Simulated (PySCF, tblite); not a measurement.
# C4H6F2GeSe: geometry, infrared bands and NMR shifts

What infrared bands and NMR shifts should C4H6F2GeSe (`F[C@@H]1[Se]C=C[CH2][Ge@@H]1[F]`) show?

Computed with tblite 0.8.0 and PySCF 2.14.0, with density-fitted response routines of our own, on a single molecule in the gas phase. Atoms count from 0, in the outputs and in this text.

## Step 1: Starting geometry

14 atoms, charge 0, multiplicity 1; geometry from: force field or distance geometry start.

Bonds of the start (Å): F0–C1 1.38, C1–Se2 1.92, Se2–C3 1.90, C3–C4 1.32, C4–C5 1.45, C5–Ge6 1.87, Ge6–F7 1.78, Ge6–C1 1.95, C1–H8 1.10, C3–H9 1.10, C4–H10 1.11, C5–H11 1.13, C5–H12 1.13, Ge6–H13 1.53.

## Step 2: Geometry optimisation with GFN2-xTB

Job settings and geometry (Å):

```
{"job": {"kind": "relax", "xc": "GFN2-xTB", "basis": "xTB"}, "charge": 0, "multiplicity": 1}
F     -1.322800    -1.939700     1.118800
C     -1.239200    -1.527600    -0.197300
Se     0.531400    -1.887000    -0.851800
C      1.853700    -0.610300    -0.352200
C      1.597500     0.590400     0.143300
C      0.298600     1.190200     0.363400
Ge    -1.304500     0.417800    -0.200300
F     -2.565000     0.824800     0.988600
H     -2.055500    -1.980900    -0.773600
H      2.900100    -0.939500    -0.460200
H      2.497000     1.190500     0.378400
H      0.220700     1.452200     1.462400
H      0.359400     2.216000    -0.105000
H     -1.772200     1.002700    -1.536800
```

Started as:

```
OMP_NUM_THREADS=1 python probes_run.py task.json out
```

This one command runs all jobs of the session in turn.

The log of the run:

```text
step      E/eV     max force
  0    -711.91283    3.536
  1    -712.16968    1.332
  2    -712.24759    0.772
  3    -712.30338    0.638
  4    -712.34180    0.554
  5    -712.37198    0.453
  6    -712.39459    0.430
  7    -712.41596    0.445
  8    -712.43041    0.381
  9    -712.43907    0.241
 10    -712.44455    0.181
 11    -712.44761    0.160
 12    -712.44955    0.131
 13    -712.45096    0.089
 14    -712.45243    0.133
 15    -712.45421    0.152
 16    -712.45597    0.172
 17    -712.45740    0.118
 18    -712.45857    0.125
 19    -712.45975    0.133
 20    -712.46096    0.092
 21    -712.46209    0.086
 22    -712.46313    0.102
 23    -712.46428    0.119
 24    -712.46565    0.118
 25    -712.46705    0.091
 26    -712.46811    0.082
 27    -712.46889    0.084
 28    -712.46974    0.080
 29    -712.47097    0.105
 30    -712.47257    0.109
 31    -712.47407    0.110
 32    -712.47508    0.076
 33    -712.47575    0.078
 34    -712.47645    0.084
 35    -712.47734    0.086
 36    -712.47830    0.074
 37    -712.47911    0.057
 38    -712.47972    0.057
 39    -712.48031    0.066
 40    -712.48100    0.071
 41    -712.48178    0.078
 42    -712.48250    0.072
 43    -712.48312    0.059
 44    -712.48365    0.065
 45    -712.48412    0.056
 46    -712.48452    0.066
 47    -712.48486    0.063
 48    -712.48517    0.043
 49    -712.48551    0.045
 50    -712.48577    0.053
 51    -712.48605    0.059
 52    -712.48628    0.040
 53    -712.48642    0.024
 54    -712.48650    0.020
 55    -712.48657    0.025
 56    -712.48665    0.026
 57    -712.48672    0.024
 58    -712.48677    0.016
 59    -712.48679    0.015
 60    -712.48682    0.016
 61    -712.48686    0.019
 62    -712.48690    0.023
 63    -712.48694    0.017
 64    -712.48698    0.018
 65    -712.48702    0.020
 66    -712.48705    0.019
 67    -712.48708    0.016
 68    -712.48711    0.012
 69    -712.48714    0.014
 70    -712.48717    0.013
 71    -712.48720    0.015
 72    -712.48722    0.014
 73    -712.48724    0.013
 74    -712.48727    0.015
 75    -712.48730    0.015
 76    -712.48734    0.021
 77    -712.48739    0.022
 78    -712.48745    0.026
 79    -712.48750    0.021
 80    -712.48755    0.016
 81    -712.48758    0.014
 82    -712.48761    0.022
 83    -712.48765    0.027
 84    -712.48769    0.024
 85    -712.48773    0.015
 86    -712.48777    0.014
 87    -712.48781    0.025
 88    -712.48789    0.037
 89    -712.48798    0.038
 90    -712.48807    0.025
 91    -712.48812    0.016
 92    -712.48816    0.017
 93    -712.48820    0.022
 94    -712.48824    0.019
 95    -712.48826    0.008
```

Relaxation path: (not every step is listed)

| step | energy from step 0 (eV) | largest force (eV/Å) |
| --- | --- | --- |
| 0 | 0.0000 | 3.5357 |
| 1 | -0.2568 | 1.3318 |
| 2 | -0.3348 | 0.7722 |
| 3 | -0.3905 | 0.6381 |
| 4 | -0.4290 | 0.5544 |
| 5 | -0.4592 | 0.4528 |
| 6 | -0.4818 | 0.4301 |
| 7 | -0.5031 | 0.4448 |
| 8 | -0.5176 | 0.3813 |
| 16 | -0.5431 | 0.1720 |
| 24 | -0.5528 | 0.1176 |
| 32 | -0.5623 | 0.0764 |
| 40 | -0.5682 | 0.0708 |
| 48 | -0.5723 | 0.0430 |
| 56 | -0.5738 | 0.0256 |
| 64 | -0.5742 | 0.0183 |
| 72 | -0.5744 | 0.0139 |
| 80 | -0.5747 | 0.0163 |
| 88 | -0.5751 | 0.0366 |
| 90 | -0.5752 | 0.0246 |
| 91 | -0.5753 | 0.0159 |
| 92 | -0.5753 | 0.0166 |
| 93 | -0.5754 | 0.0222 |
| 94 | -0.5754 | 0.0191 |
| 95 | -0.5754 | 0.0081 |

Close pairs (by a distance rule), those that changed most:

| bond | before (Å) | after (Å) | change (Å) |
| --- | --- | --- | --- |
| C5–Ge6 | 1.867 | 1.978 | +0.111 |
| C1–Ge6 | 1.946 | 1.997 | +0.050 |
| C4–C5 | 1.448 | 1.496 | +0.049 |
| C1–Se2 | 1.922 | 1.970 | +0.048 |
| C5–H12 | 1.129 | 1.092 | -0.037 |
| C5–H11 | 1.132 | 1.098 | -0.035 |
| C4–H10 | 1.107 | 1.085 | -0.021 |
| Ge6–F7 | 1.780 | 1.760 | -0.020 |

The final coordinates are the input of the step that follows.

## Step 3: Harmonic vibrations with GFN2-xTB

Job settings and geometry (Å):

```
{"job": {"kind": "ir", "xc": "GFN2-xTB", "basis": "xTB"}, "charge": 0, "multiplicity": 1}
F     -1.005258    -1.746773     1.226176
C     -1.141211    -1.464219    -0.108058
Se     0.520055    -1.951969    -1.047836
C      1.744802    -0.634075    -0.432402
C      1.568463     0.556822     0.126679
C      0.299415     1.266010     0.480052
Ge    -1.337263     0.510061    -0.333770
F     -2.682433     1.018738     0.681005
H     -1.929519    -2.108111    -0.505000
H      2.751811    -0.993512    -0.608139
H      2.463688     1.099815     0.411931
H      0.149995     1.209694     1.565973
H      0.398665     2.326370     0.237474
H     -1.801889     0.910677    -1.716251
```

The log of the run:

```text
mode    cm-1     km/mol
  1      49.6      1.51
  2      68.1      2.59
  3      99.4      3.02
  4     137.3     14.38
  5     152.9      3.12
  6     223.4      6.30
  7     244.5     17.33
  8     304.4     17.10
  9     338.2      3.55
 10     460.5     85.68
 11     485.3     75.55
 12     514.7      6.57
 13     556.2     19.70
 14     576.5     37.37
 15     597.7     43.75
 16     636.5     68.38
 17     652.7     67.22
 18     701.7     16.42
 19     769.9     20.71
 20     884.2      0.81
 21     980.9     98.39
 22     984.5     19.29
 23    1017.8     22.03
 24    1089.0     11.92
 25    1174.7     13.67
 26    1215.8     19.17
 27    1245.0      6.84
 28    1295.0     38.75
 29    1401.8     13.95
 30    1655.5     19.11
 31    1893.1    323.21
 32    2888.6      5.55
 33    2927.5     13.91
 34    2950.7     14.11
 35    3010.4     16.95
 36    3029.2     22.11
```

Which atoms move in the most intense modes:

| cm⁻¹ | km/mol | atoms |
| --- | --- | --- |
| 460 | 85.7 | F7 53 %, C4 13 %, Ge6 12 % |
| 485 | 75.5 | C4 27 %, F7 24 %, Ge6 14 %, C3 13 % |
| 598 | 43.8 | H13 71 %, C1 13 % |
| 636 | 68.4 | C1 39 %, H13 29 % |
| 653 | 67.2 | H10 19 %, H9 17 %, C3 15 %, H13 14 % |
| 981 | 98.4 | C1 40 %, F0 28 %, H8 16 % |
| 1295 | 38.8 | H10 61 %, H9 17 %, C3 13 % |
| 1893 | 323.2 | H13 98 % |

## Step 4: Shielding tensors: PBE0/pcSseg-1

Settings changed since step 3:

```diff
@@ -1,2 +1,2 @@
-{"job": {"kind": "ir", "xc": "GFN2-xTB", "basis": "xTB"}, "charge": 0, "multiplicity": 1}
+{"job": {"kind": "nmr", "xc": "PBE0", "basis": "pcSseg-1"}, "charge": 0, "multiplicity": 1}
 F     -1.005258    -1.746773     1.226176
```

Method: GIAO PBE0/pcSseg-1 NMR shielding, non-relativistic, gas phase.

The log of the run:

```text
coarse grid: 60904 points
cycle   1  E = -4832.6910718148  dE = -7.275e-01  |g| = 1.327e+00  |ddm| = 3.855e+00
cycle   2  E = -4832.4416834007  dE =  2.494e-01  |g| = 1.739e+00  |ddm| = 1.767e+00
cycle   3  E = -4832.8349465129  dE = -3.933e-01  |g| = 3.244e-01  |ddm| = 1.346e+00
cycle   4  E = -4832.8506269222  dE = -1.568e-02  |g| = 9.207e-02  |ddm| = 2.577e-01
cycle   5  E = -4832.8515514982  dE = -9.246e-04  |g| = 1.741e-02  |ddm| = 6.762e-02
cycle   6  E = -4832.8516018814  dE = -5.038e-05  |g| = 5.588e-03  |ddm| = 2.003e-02
cycle   7  E = -4832.8516085072  dE = -6.626e-06  |g| = 1.966e-03  |ddm| = 6.180e-03
final grid: 126384 points
cycle   8  E = -4832.8515384636  dE =  4.961e-07  |g| = 2.615e-03  |ddm| = 3.496e-03
cycle   9  E = -4832.8515370140  dE =  1.450e-06  |g| = 3.795e-03  |ddm| = 4.617e-03
cycle  10  E = -4832.8515395391  dE = -2.525e-06  |g| = 2.711e-04  |ddm| = 2.866e-03
cycle  11  E = -4832.8515395528  dE = -1.369e-08  |g| = 4.715e-05  |ddm| = 2.202e-04
cycle  12  E = -4832.8515395534  dE = -6.030e-10  |g| = 1.061e-05  |ddm| = 5.772e-05
converged SCF energy = -4832.8515395534

GIAO shielding tensors (ppm)
atom      isotropic    diamagn.    paramagn.     s11        s22        s33       span
  0 F      383.038     475.814     -92.776    332.345    367.547    449.224    116.879
  1 C       88.753     247.934    -159.181     34.340     80.483    151.436    117.096
  2 Se    1399.638    2996.933   -1597.295   1018.951   1390.537   1789.427    770.476
  3 C       58.151     253.226    -195.075    -47.080     74.609    146.924    194.004
  4 C       51.499     252.222    -200.723    -57.104     61.216    150.385    207.489
  5 C      167.699     251.915     -84.216    146.181    167.630    189.287     43.107
  6 Ge    1320.442    2752.122   -1431.680   1155.075   1357.493   1448.759    293.684
  7 F      392.655     474.064     -81.408    373.674    388.752    415.540     41.866
  8 H       25.332      29.127      -3.795     22.363     24.970     28.662      6.299
  9 H       25.663      28.952      -3.290     21.483     26.021     29.484      8.001
 10 H       25.262      28.462      -3.199     21.504     26.225     28.058      6.554
 11 H       29.012      29.410      -0.398     25.012     26.780     35.244     10.232
 12 H       29.368      28.918       0.450     24.600     27.410     36.093     11.493
 13 H       25.702      26.931      -1.229     18.713     21.533     36.861     18.148
```

Wall time 98 s (1 thread of Arm Neoverse N1, shared host); peak memory 0.97 GiB.

Shifts follow as δ = σ(reference) − σ, with reference shieldings (ppm) from runs at the same level and on the same kind of geometry: 1H TMS 31.72, 13C TMS 186.9, 19F CFCl3 170.9, 77Se Me2Se 1758, 73Ge GeMe4 1331. The references are single molecules in the gas phase, so shifts against H2O, NH3, PH3, H3PO4 or CFCl3 are not on the usual liquid scales and can be off by tens of ppm.

| atoms | environment | σ (ppm) | δ (ppm) |
| --- | --- | --- | --- |
| C4 | alkene CH | 51.5 | 135.4 |
| C3 | alkene CH | 58.2 | 128.8 |
| C1 | sp3 CH bonded to F and Ge and Se | 88.8 | 98.2 |
| C5 | allylic sp3 CH2 bonded to Ge | 167.7 | 19.2 |
| H10 | hydrogen on an alkene CH | 25.26 | 6.45 |
| H8 | hydrogen on an sp3 CH bonded to F and Ge and Se | 25.33 | 6.39 |
| H9 | hydrogen on an alkene CH | 25.66 | 6.05 |
| H13 | hydrogen on a germanium bonded to 2 C, F, in a 6-membered ring | 25.70 | 6.01 |
| H11 | hydrogen on an allylic sp3 CH2 bonded to Ge | 29.01 | 2.70 |
| H12 | hydrogen on an allylic sp3 CH2 bonded to Ge | 29.37 | 2.35 |
| F0 | fluorine on an sp3 carbon | 383.0 | -212.1 |
| F7 | fluorine bonded to Ge | 392.7 | -221.7 |
| Se2 | selenium bonded to 2 C, in a 6-membered ring | 1400 | 359 |
| Ge6 | germanium bonded to 2 C, F, H, in a 6-membered ring | 1320 | 11 |

Charges from the same density, by scheme (e):

| atoms | Mulliken | IAO | Hirshfeld | ESP fit |
| --- | --- | --- | --- | --- |
| F0 | -0.30 | -0.30 | -0.11 | -0.10 |
| C1 | -0.13 | -0.19 | -0.04 | -0.26 |
| Se2 | 0.01 | 0.21 | 0.06 | -0.03 |
| C3 | -0.23 | -0.32 | -0.10 | -0.34 |
| C4 | -0.11 | -0.15 | -0.06 | -0.08 |
| C5 | -0.47 | -0.53 | -0.14 | -0.19 |
| Ge6 | 0.98 | 1.06 | 0.45 | 0.54 |
| F7 | -0.50 | -0.54 | -0.27 | -0.34 |

Mayer bond orders: F0–C1 0.84, C1–Se2 0.99, Se2–C3 1.05, C3–C4 1.88, C4–C5 1.01, C5–Ge6 0.95, Ge6–F7 0.80, Ge6–C1 0.77.

Ring of atoms C1, Se2, C3, C4, C5, Ge6: NICS(0) -0.7, NICS(1) -0.8, NICS(1)zz 6.2 ppm (means of both faces).

The fields below are evaluated on a grid from the run's orbitals.

Frontier orbitals at PBE0/pcSseg-1, with the share of their density that lies nearest to each atom:

| orbital | energy (eV) | lies on |
| --- | --- | --- |
| HOMO | -6.58 | Se2 55 %; C4 18 %; C3 9 % |
| LUMO | -0.40 | C3, C4 about 22 % each; Se2 18 %; C1 9 % |

ELF in a plane through or near 7 of the atoms.

Values, 10 rows by 14 columns:
```
0.00 0.00 0.00 0.00 0.00 0.00 0.00 0.00 0.00 0.00 0.00 0.00 0.00 0.00
0.00 0.00 0.00 0.00 0.00 0.01 0.01 0.00 0.00 0.00 0.00 0.00 0.00 0.00
0.00 0.00 0.00 0.00 0.13 0.99 0.96 0.12 0.01 0.30 0.43 0.10 0.00 0.00
0.00 0.00 0.02 0.11 0.02 0.90 0.89 0.60 0.21 0.55 0.81 0.40 0.01 0.00
0.00 0.00 0.83 0.99 0.87 0.86 0.67 0.77 0.66 0.27 0.19 0.05 0.00 0.00
0.00 0.00 0.05 0.25 0.54 0.83 0.13 0.09 0.69 0.83 0.28 0.02 0.00 0.00
0.00 0.00 0.09 0.91 0.93 0.20 0.79 0.43 0.79 0.66 0.99 0.77 0.00 0.00
0.00 0.00 0.16 0.98 0.93 0.24 0.20 0.59 0.50 0.28 0.96 0.61 0.00 0.00
0.00 0.00 0.00 0.00 0.00 0.33 0.88 0.90 0.47 0.02 0.00 0.00 0.00 0.00
0.00 0.00 0.00 0.00 0.00 0.03 0.31 0.38 0.07 0.00 0.00 0.00 0.00 0.00
```
The map spans 10.5 Å across and 9.6 Å up, centred on the molecule. Atoms in the plane (x, y in Å): Se2 (0.0, -2.2), C3 (-1.5, -1.1), C4 (-1.7, 0.2), Ge6 (1.2, 0.7), H8 (2.4, -1.6), H9 (-2.4, -1.7), H12 (-1.0, 2.1).

On the surface of density 0.002 e/bohr³ the electrostatic potential runs from -1.41 V near F7 to 1.35 V near H8.

## Step 5: Outcome

| quantity | value |
| --- | --- |
| strongest single infrared mode (GFN2-xTB) | 1893 cm⁻¹, 323 km/mol |
| zero-point energy (GFN2-xTB) | 53.2 kcal/mol |
| 13C shifts against TMS (PBE0/pcSseg-1) | 135.4, 128.8, 98.2, 19.2 ppm |
| 1H shifts against TMS (PBE0/pcSseg-1) | 6.45, 6.39, 6.05, 6.01, 2.70, 2.35 ppm |
| 19F shifts against CFCl3 (PBE0/pcSseg-1) | -212.1, -221.7 ppm |
| 77Se shifts against Me2Se (PBE0/pcSseg-1) | 359 ppm |
| 73Ge shifts against GeMe4 (PBE0/pcSseg-1) | 11 ppm |
| surface potential, least and greatest | -1.41 V and 1.35 V |

What this shows: The optimisation took 95 steps and gained 0.575 eV; among the close pairs (by a distance rule), C5–Ge6 changed most, from 1.867 to 1.978 Å. No mode is imaginary among the 36: a minimum at this level. The strongest single mode, at 1893 cm⁻¹, moves mainly H13. Unscaled tight-binding wavenumbers are off by several per cent, some by more. Its intensities can rank the bands wrongly. At PBE0/pcSseg-1: The widest tensor belongs to Se2: span 770 ppm, with a paramagnetic part of -1597 ppm. By nearest atom (PBE0/pcSseg-1), the HOMO sits on Se2 55 %; C4 18 % and the LUMO on C3, C4 about 22 % each; Se2 18 %. Spin-orbit coupling is left out, which matters for shieldings and couplings at and beside the heavy atoms.
